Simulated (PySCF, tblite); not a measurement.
**C5H11N3OSi: geometry, infrared bands and NMR shifts**

What infrared bands and NMR shifts should C5H11N3OSi (`COc1cnn([SiH](C)C)n1`) show?

Programs: tblite 0.8.0 and PySCF 2.14.0, with density-fitted response routines of our own. Each step states its level of theory. These are calculated values for one molecule in the gas phase, unless marked as measured. Atoms count from 0, in the outputs and in this text.

### 1 The molecule as given

21 atoms, charge 0, multiplicity 1; geometry from: force field or distance geometry start.

Bonds of the start (Å): C0–O1 1.38, O1–C2 1.36, C2–C3 1.37, C3–N4 1.34, N4–N5 1.33, N5–Si6 1.78, Si6–C7 1.84, Si6–C8 1.89, N5–N9 1.32, N9–C2 1.37, C0–H10 1.12, C0–H11 1.12, C0–H12 1.07, C3–H13 1.09, Si6–H14 1.47, C7–H15 1.11, C7–H16 1.12, C7–H17 1.10, C8–H18 1.11, C8–H19 1.09, C8–H20 1.12.

### 2 Relaxing the molecule with GFN2-xTB

Job settings and geometry (Å):

```
{"job": {"kind": "relax", "xc": "GFN2-xTB", "basis": "xTB"}, "charge": 0, "multiplicity": 1}
C      4.037000    -0.124600    -0.706800
O      3.295600    -0.478800     0.404400
C      1.953400    -0.370700     0.608900
C      1.254300    -0.733500     1.733400
N     -0.045300    -0.465800     1.535500
N     -0.199000     0.058500     0.321600
Si    -1.783300     0.562100    -0.327200
C     -2.540100    -0.926200    -1.105300
C     -2.817400     1.226700     1.105200
N      0.993300     0.120500    -0.234400
H      3.379600     0.459800    -1.397700
H      4.812500     0.606000    -0.360600
H      4.552100    -0.905300    -1.227700
H      1.694500    -1.176000     2.630400
H     -1.513000     1.633800    -1.290800
H     -2.082500    -1.057500    -2.109600
H     -3.642600    -0.796800    -1.258600
H     -2.330200    -1.809200    -0.482300
H     -3.298200     2.159500     0.731900
H     -3.589800     0.519500     1.416700
H     -2.140000     1.514900     1.953700
```

Launch:

```sh
$ OMP_NUM_THREADS=1 python probes_run.py task.json out
```

This one command runs all jobs of the session in turn.

Log:

```text
step      E/eV     max force
  0    -839.37461    2.944
  1    -839.83785    1.091
  2    -839.92524    0.710
  3    -839.97458    0.568
  4    -840.02047    0.479
  5    -840.04130    0.348
  6    -840.05431    0.279
  7    -840.06739    0.305
  8    -840.07908    0.239
  9    -840.08689    0.210
 10    -840.09208    0.190
 11    -840.09725    0.185
 12    -840.10292    0.185
 13    -840.10859    0.238
 14    -840.11383    0.212
 15    -840.11862    0.165
 16    -840.12381    0.190
 17    -840.13009    0.207
 18    -840.13633    0.257
 19    -840.14147    0.206
 20    -840.14562    0.195
 21    -840.14913    0.177
 22    -840.15278    0.174
 23    -840.15615    0.168
 24    -840.15819    0.092
 25    -840.15918    0.067
 26    -840.15994    0.067
 27    -840.16091    0.100
 28    -840.16204    0.104
 29    -840.16299    0.067
 30    -840.16357    0.053
 31    -840.16396    0.052
 32    -840.16438    0.062
 33    -840.16490    0.068
 34    -840.16549    0.056
 35    -840.16610    0.056
 36    -840.16687    0.074
 37    -840.16808    0.093
 38    -840.16991    0.118
 39    -840.17190    0.117
 40    -840.17326    0.076
 41    -840.17390    0.041
 42    -840.17424    0.046
 43    -840.17469    0.057
 44    -840.17524    0.059
 45    -840.17574    0.047
 46    -840.17609    0.040
 47    -840.17635    0.040
 48    -840.17663    0.037
 49    -840.17695    0.039
 50    -840.17728    0.044
 51    -840.17758    0.040
 52    -840.17790    0.046
 53    -840.17826    0.043
 54    -840.17872    0.057
 55    -840.17937    0.068
 56    -840.18027    0.071
 57    -840.18129    0.088
 58    -840.18216    0.073
 59    -840.18276    0.045
 60    -840.18319    0.051
 61    -840.18374    0.072
 62    -840.18423    0.103
 63    -840.18545    0.109
 64    -840.18722    0.076
 65    -840.18928    0.094
 66    -840.19052    0.105
 67    -840.19235    0.081
 68    -840.19338    0.077
 69    -840.19430    0.086
 70    -840.19526    0.080
 71    -840.19693    0.086
 72    -840.19776    0.087
 73    -840.19878    0.066
 74    -840.19945    0.074
 75    -840.20063    0.073
 76    -840.20190    0.055
 77    -840.20330    0.060
 78    -840.20376    0.057
 79    -840.20463    0.074
 80    -840.20530    0.063
 81    -840.20618    0.062
 82    -840.20749    0.095
 83    -840.20848    0.100
 84    -840.21033    0.095
 85    -840.21239    0.082
 86    -840.21380    0.090
 87    -840.21408    0.162
 88    -840.21593    0.132
 89    -840.21715    0.080
 90    -840.21876    0.070
 91    -840.21998    0.079
 92    -840.22103    0.080
 93    -840.22295    0.100
 94    -840.22606    0.152
 95    -840.21438    0.539
 96    -840.23072    0.088
 97    -840.23279    0.066
 98    -840.23524    0.146
 99    -840.23624    0.075
100    -840.23683    0.069
101    -840.23887    0.070
102    -840.23941    0.063
103    -840.24015    0.051
104    -840.24059    0.039
105    -840.24094    0.054
106    -840.24119    0.035
107    -840.24137    0.028
108    -840.24152    0.025
109    -840.24171    0.025
110    -840.24185    0.028
111    -840.24210    0.034
112    -840.24244    0.041
113    -840.24288    0.038
114    -840.24325    0.031
115    -840.24353    0.029
116    -840.24377    0.031
117    -840.24405    0.035
118    -840.24435    0.038
119    -840.24463    0.037
120    -840.24489    0.035
121    -840.24517    0.035
122    -840.24557    0.041
123    -840.24616    0.058
124    -840.24677    0.049
125    -840.24716    0.033
126    -840.24732    0.031
127    -840.24749    0.029
128    -840.24768    0.030
129    -840.24789    0.028
130    -840.24803    0.024
131    -840.24814    0.019
132    -840.24824    0.021
133    -840.24836    0.028
134    -840.24849    0.027
135    -840.24863    0.023
136    -840.24876    0.023
137    -840.24886    0.021
138    -840.24895    0.023
139    -840.24909    0.026
140    -840.24931    0.031
141    -840.24961    0.043
142    -840.24990    0.038
143    -840.25011    0.026
144    -840.25018    0.015
145    -840.25023    0.014
146    -840.25028    0.015
147    -840.25033    0.014
148    -840.25037    0.014
149    -840.25040    0.016
150    -840.25044    0.015
151    -840.25047    0.013
152    -840.25051    0.011
153    -840.25054    0.013
154    -840.25057    0.011
155    -840.25059    0.008
```

Hardware: 1 thread of Arm Neoverse V1, shared host.

The steps of the relaxation: (not every step is listed)

```csv
step,energy from step 0 (eV),largest force (eV/Å)
0,0.0000,2.9440
1,-0.4632,1.0908
2,-0.5506,0.7099
3,-0.6000,0.5676
4,-0.6459,0.4787
5,-0.6667,0.3480
6,-0.6797,0.2785
7,-0.6928,0.3046
8,-0.7045,0.2388
22,-0.7782,0.1741
36,-0.7923,0.0744
50,-0.8027,0.0442
64,-0.8126,0.0757
78,-0.8292,0.0575
92,-0.8464,0.0801
106,-0.8666,0.0351
120,-0.8703,0.0354
134,-0.8739,0.0270
148,-0.8758,0.0136
150,-0.8758,0.0151
151,-0.8759,0.0127
152,-0.8759,0.0106
153,-0.8759,0.0132
154,-0.8760,0.0107
155,-0.8760,0.0081
```

Distances of close pairs at the start and the end, largest changes first:

```csv
bond,before (Å),after (Å),change (Å)
Si6–C7,1.842,1.900,+0.058
C2–N9,1.369,1.322,-0.047
C2–C3,1.373,1.414,+0.041
C8–H20,1.123,1.086,-0.037
C7–H16,1.121,1.086,-0.035
C0–H11,1.120,1.088,-0.032
C0–O1,1.382,1.413,+0.031
C8–H18,1.114,1.085,-0.029
```

The final coordinates are the input of the step that follows.

### 3 Vibrational analysis with GFN2-xTB

Job settings and geometry (Å):

```
{"job": {"kind": "ir", "xc": "GFN2-xTB", "basis": "xTB"}, "charge": 0, "multiplicity": 1}
C      3.710764    -0.053564    -0.762958
O      3.254828    -0.500036     0.498158
C      1.939001    -0.361536     0.698606
C      1.226844    -0.711402     1.868958
N     -0.037370    -0.411830     1.663128
N     -0.102430     0.091327     0.445263
Si    -1.611252     0.601163    -0.327458
C     -2.338017    -0.897036    -1.242204
C     -2.723225     1.176120     1.093391
N      1.077409     0.135673    -0.172028
H      3.497735     1.010142    -0.896397
H      4.784787    -0.227631    -0.776287
H      3.224856    -0.610410    -1.568446
H      1.584077    -1.136023     2.782183
H     -1.184831     1.660970    -1.244554
H     -1.639762    -1.287894    -1.977148
H     -3.253092    -0.634509    -1.764101
H     -2.570925    -1.701998    -0.549157
H     -3.727866     1.394633     0.746191
H     -2.789024     0.408701     1.859671
H     -2.331426     2.072083     1.565761
```

Log:

```text
mode    cm-1     km/mol
  1      -3.4      0.55
  2      67.3      0.13
  3      88.3      0.79
  4      98.6      0.21
  5     114.6      2.53
  6     125.4      0.36
  7     138.2      1.40
  8     150.8      2.08
  9     183.0      1.90
 10     207.4      7.66
 11     268.1     16.47
 12     346.9     16.84
 13     436.3     59.92
 14     474.3      5.76
 15     595.7     94.61
 16     646.4     55.85
 17     651.7     19.00
 18     679.2      5.84
 19     698.4     53.91
 20     722.1     11.58
 21     766.2      4.69
 22     796.1      2.32
 23     802.2      7.86
 24     835.5    218.96
 25     836.8    121.97
 26     858.3    271.64
 27     984.5      7.84
 28    1014.8      0.37
 29    1059.3     43.51
 30    1119.6     60.84
 31    1129.3      1.73
 32    1164.4     14.72
 33    1231.7    305.69
 34    1255.9     69.58
 35    1365.4     24.84
 36    1367.5     14.50
 37    1382.1      8.79
 38    1392.8      7.70
 39    1449.0      5.85
 40    1450.3    140.10
 41    1465.3      1.04
 42    1472.7      0.09
 43    1473.2      0.30
 44    1474.5      2.48
 45    1478.8      1.43
 46    1558.8    271.72
 47    2250.6    269.58
 48    2953.7     28.29
 49    2970.8     23.33
 50    3027.6     14.50
 51    3030.1     19.77
 52    3038.3     16.62
 53    3041.0     19.06
 54    3044.7      9.77
 55    3048.7     11.92
 56    3054.5     38.16
 57    3203.1     14.49
```

Which atoms move in the most intense modes:

```csv
cm⁻¹,km/mol,atoms
596,94.6,H14 84 %
836,219.0,"Si6 27 %, H15 22 %, H20 17 %, C8 12 %"
837,122.0,"H17 22 %, H19 19 %, H20 17 %"
858,271.6,"H18 24 %, H16 18 %, Si6 11 %"
1232,305.7,"N5 73 %, N9 14 %"
1450,140.1,"N4 33 %, C3 30 %, C2 27 %"
1559,271.7,"C2 55 %, N9 17 %, C3 14 %"
2251,269.6,H14 97 %
```

### 4 NMR shieldings: PBE0/pcSseg-1

The job, as its differences from that of step 3:

```diff
@@ -1,2 +1,2 @@
-{"job": {"kind": "ir", "xc": "GFN2-xTB", "basis": "xTB"}, "charge": 0, "multiplicity": 1}
+{"job": {"kind": "nmr", "xc": "PBE0", "basis": "pcSseg-1"}, "charge": 0, "multiplicity": 1}
 C      3.710764    -0.053564    -0.762958
```

Level: GIAO PBE0/pcSseg-1 NMR shielding, non-relativistic, gas phase.

Log:

```text
coarse grid: 18152 points
cycle   1  E = -725.2867262964  dE =  1.580e+00  |g| = 6.711e-01  |ddm| = 4.226e+00
cycle   2  E = -725.2163499332  dE =  7.038e-02  |g| = 9.039e-01  |ddm| = 1.072e+00
cycle   3  E = -725.3740510696  dE = -1.577e-01  |g| = 1.792e-01  |ddm| = 7.022e-01
cycle   4  E = -725.3798107866  dE = -5.760e-03  |g| = 7.174e-02  |ddm| = 1.822e-01
cycle   5  E = -725.3808922460  dE = -1.081e-03  |g| = 1.933e-02  |ddm| = 6.234e-02
cycle   6  E = -725.3809652302  dE = -7.298e-05  |g| = 6.003e-03  |ddm| = 1.813e-02
cycle   7  E = -725.3809726015  dE = -7.371e-06  |g| = 1.989e-03  |ddm| = 6.177e-03
final grid: 171248 points
cycle   8  E = -725.4453398711  dE = -3.057e-05  |g| = 1.364e-02  |ddm| = 3.264e-02
cycle   9  E = -725.4452867687  dE =  5.310e-05  |g| = 2.124e-02  |ddm| = 2.364e-02
cycle  10  E = -725.4453760521  dE = -8.928e-05  |g| = 2.943e-03  |ddm| = 1.617e-02
cycle  11  E = -725.4453780755  dE = -2.023e-06  |g| = 5.642e-04  |ddm| = 2.628e-03
cycle  12  E = -725.4453781346  dE = -5.916e-08  |g| = 1.825e-04  |ddm| = 5.174e-04
cycle  13  E = -725.4453781409  dE = -6.289e-09  |g| = 6.040e-05  |ddm| = 1.678e-04
cycle  14  E = -725.4453781415  dE = -6.025e-10  |g| = 2.985e-05  |ddm| = 6.307e-05
converged SCF energy = -725.4453781415

GIAO shielding tensors (ppm)
atom      isotropic    diamagn.    paramagn.     s11        s22        s33       span
  0 C      129.016     244.902    -115.886    103.186    105.762    178.101     74.915
  1 O      258.121     394.733    -136.612    162.962    295.383    316.018    153.056
  2 C       15.443     263.739    -248.297    -44.100     15.819     74.609    118.709
  3 C       59.256     253.596    -194.340    -18.134     62.112    133.789    151.924
  4 N     -113.880     326.458    -440.338   -363.743   -158.278    180.380    544.123
  5 N        6.850     330.686    -323.837    -85.735     -2.634    108.918    194.653
  6 Si     350.147     883.375    -533.228    326.006    347.901    376.535     50.529
  7 C      187.104     255.760     -68.656    179.878    187.847    193.588     13.711
  8 C      189.589     254.383     -64.794    181.562    192.527    194.679     13.117
  9 N      -63.629     331.774    -395.403   -261.077   -105.729    175.919    436.996
 10 H       27.583      30.147      -2.564     24.089     25.645     33.014      8.925
 11 H       27.608      26.757       0.851     23.264     26.124     33.436     10.172
 12 H       27.563      30.705      -3.142     23.944     25.795     32.950      9.006
 13 H       24.350      31.575      -7.225     21.758     25.037     26.255      4.497
 14 H       26.211      31.560      -5.350     22.567     25.035     31.029      8.462
 15 H       31.179      33.204      -2.025     26.019     29.413     38.104     12.086
 16 H       31.675      29.084       2.591     27.354     28.453     39.218     11.865
 17 H       31.307      32.161      -0.853     27.012     29.547     37.363     10.351
 18 H       31.631      28.331       3.299     27.066     28.718     39.109     12.044
 19 H       30.395      31.519      -1.124     25.474     28.676     37.033     11.559
 20 H       31.194      31.096       0.097     26.893     28.226     38.462     11.569
```

It took 53 s on 1 thread of Arm Neoverse V1, shared host; peak memory 1.1 GiB.

Shifts follow as δ = σ(reference) − σ, with reference shieldings (ppm) from runs at the same level and on the same kind of geometry: 1H TMS 31.72, 13C TMS 186.9, 29Si TMS 349.2, 15N NH3 267.7, 17O H2O 336.1. The references are single molecules in the gas phase, so shifts against H2O, NH3 or PH3 are not on the usual liquid scales. Atoms listed in one row are averaged.

```csv
atoms,environment,σ (ppm),δ (ppm),δ scaled to CDCl3
C2,aromatic carbon bearing oxygen,15.4,171.5,165.5
C3,aromatic CH next to a ring nitrogen,59.3,127.7,122.7
C0,methyl carbon bonded to O,129.0,57.9,54.6
"C7, C8",methyl carbon bonded to Si,188.3,-1.4,-3.3
H13,hydrogen on an aromatic CH next to a ring nitrogen,24.35,7.37,7.05
H14,"hydrogen on a silicon bonded to 2 C, N",26.21,5.51,–
"H10, H11, H12",hydrogen on a methyl carbon bonded to O,27.58,4.13,4.00
"H15, H16, H17, H18, H19, H20",hydrogen on a methyl carbon bonded to Si,31.23,0.49,0.56
O1,ether oxygen,258.1,78.0,–
N4,pyridine-type nitrogen of an azole,-113.9,381.6,–
N9,pyridine-type nitrogen of an azole,-63.6,331.4,–
N5,pyrrole-type ring nitrogen,6.8,260.9,–
Si6,"silicon bonded to 2 C, N, H",350.1,-1.0,–
```

The scaled column applies a straight-line fit of computed shieldings to shifts measured in CDCl3 (root-mean-square error 0.16 ppm for H, 1.9 ppm for C).

Charges from the same density, by scheme (e):

```csv
atoms,Mulliken,IAO,Hirshfeld,ESP fit
C0,-0.02,-0.21,-0.04,-0.06
O1,-0.48,-0.33,-0.11,-0.43
C2,0.33,0.25,0.09,0.76
C3,0.10,-0.13,-0.05,-0.33
N4,-0.22,-0.22,-0.12,-0.37
N5,-0.34,-0.14,-0.01,0.40
Si6,0.95,1.06,0.43,0.70
"C7, C8",-0.63,-0.73,-0.21,-0.62
N9,-0.29,-0.30,-0.16,-0.69
```

Mayer bond orders: C0–O1 0.90, O1–C2 1.04, C2–C3 1.24, C3–N4 1.53, N4–N5 1.21, N5–Si6 0.69, Si6–C7 0.97, Si6–C8 0.98, N5–N9 1.14, N9–C2 1.48.

Ring of atoms C2, C3, N4, N5, N9: NICS(0) -12.4, NICS(1) -12.4, NICS(1)zz -30.1 ppm.

### 5 What came out

```
                                 quantity                         value
strongest single infrared mode (GFN2-xTB)         1232 cm⁻¹, 306 km/mol
             zero-point energy (GFN2-xTB)                100.8 kcal/mol
   13C shifts against TMS (PBE0/pcSseg-1)  171.5, 127.7, 57.9, -1.4 ppm
    1H shifts against TMS (PBE0/pcSseg-1)    7.37, 5.51, 4.13, 0.49 ppm
   17O shifts against H2O (PBE0/pcSseg-1)                      78.0 ppm
   15N shifts against NH3 (PBE0/pcSseg-1)       381.6, 331.4, 260.9 ppm
  29Si shifts against TMS (PBE0/pcSseg-1)                      -1.0 ppm
```

In words: The optimisation took 155 steps and gained 0.876 eV; among the bonded pairs, Si6–C7 changed most, from 1.842 to 1.900 Å. The lowest mode is slightly imaginary (3i cm⁻¹), a soft motion within the noise of the Hessian, so the minimum is not strictly shown. The strongest single mode, at 1232 cm⁻¹, moves mainly N5. GFN2-xTB is a fitted tight-binding method: band positions and strengths are rough. Its intensities can rank the bands wrongly. At PBE0/pcSseg-1: The largest span, 544 ppm, is at N4, where the paramagnetic term is -440 ppm. NICS(1)zz of -30 ppm above the planar ring from C2 marks a diatropic (aromatic) ring current.
